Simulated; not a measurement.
# AlAs (singlet): inputs that go wrong at distance Al1–As2 = 2.701 Å, part 2 of 2

Gaussian basis; the settings change from run to run. Earlier steps stand in the parts before.

## (3) Attempt 2

File in.yaml:

```yaml
crystal:
  periodic: [false, false, false]
  atoms:
    - {symbol: Al, position_ang: [0.000000, 0.000000, 0.000000]}
    - {symbol: As, position_ang: [0.000000, 0.000000, 2.701000]}
basis:
  gaussian: {orbitals: 6-31G}
magnetization: {spin_polarized: true, initial_magnetization: 0}
correlation: {method: ccsd, electrons: all, diis_vectors: 1}
frozen_core: true
output: {forces: true}
```

The run is started by

```sh
$ dft run in.yaml --threads 1 --pin off --events-out ev --progress --plain --max-ram 2393MiB
```

What it wrote:

```text
Error: YAML parse error: error: line 10 column 1: unknown field `frozen_core`, expected one of crystal, accuracy, basis, kpoints, hamiltonian, magnetization, projection, total_charge, correlation, batch, efield, external_charges, scf, relax, neb, saddle, md, ramp, phonons, dielectric, real_time, elastic, magnetic_configurations, gw, evaluate, workflow, output, checkpoint, execution
  --> <input>:10:1
   |
 8 | magnetization: {spin_polarized: true, initial_magnetization: 0}
 9 | correlation: {method: ccsd, electrons: all, diis_vectors: 1}
10 | frozen_core: true
   | ^ unknown field `frozen_core`, expected one of crystal, accuracy, basis, kpoints, hamiltonian, magnetization, projection, total_charge, correlation, batch, efield, external_charges, scf, relax, neb, saddle, md, ramp, phonons, dielectric, real_time, elastic, magnetic_configurations, gw, evaluate, workflow, output, checkpoint, execution
11 | output: {forces: true}
   |
```

It took 0.03 s on 1 thread of Arm Neoverse N1, shared host.

What is wrong: The run was refused. The input holds a key that the program doesn't read here. To mend it, remove it or spell it as the reference does.

## (4) How the runs ended

This closing draws on all 2 parts.

| attempt | level | ended | cause | time |
| --- | --- | --- | --- | --- |
| 1 | CCSD(T)/pcseg-2 | not converged | not converged in 300 cycles: update norm 8.645e-7, energy change 2.188e-8 eV | 2.1 min |
| 2 | CCSD on UHF/6-31G | refused | the input holds a key that the program doesn't read here | 0.03 s |

1 not converged, 1 refused.
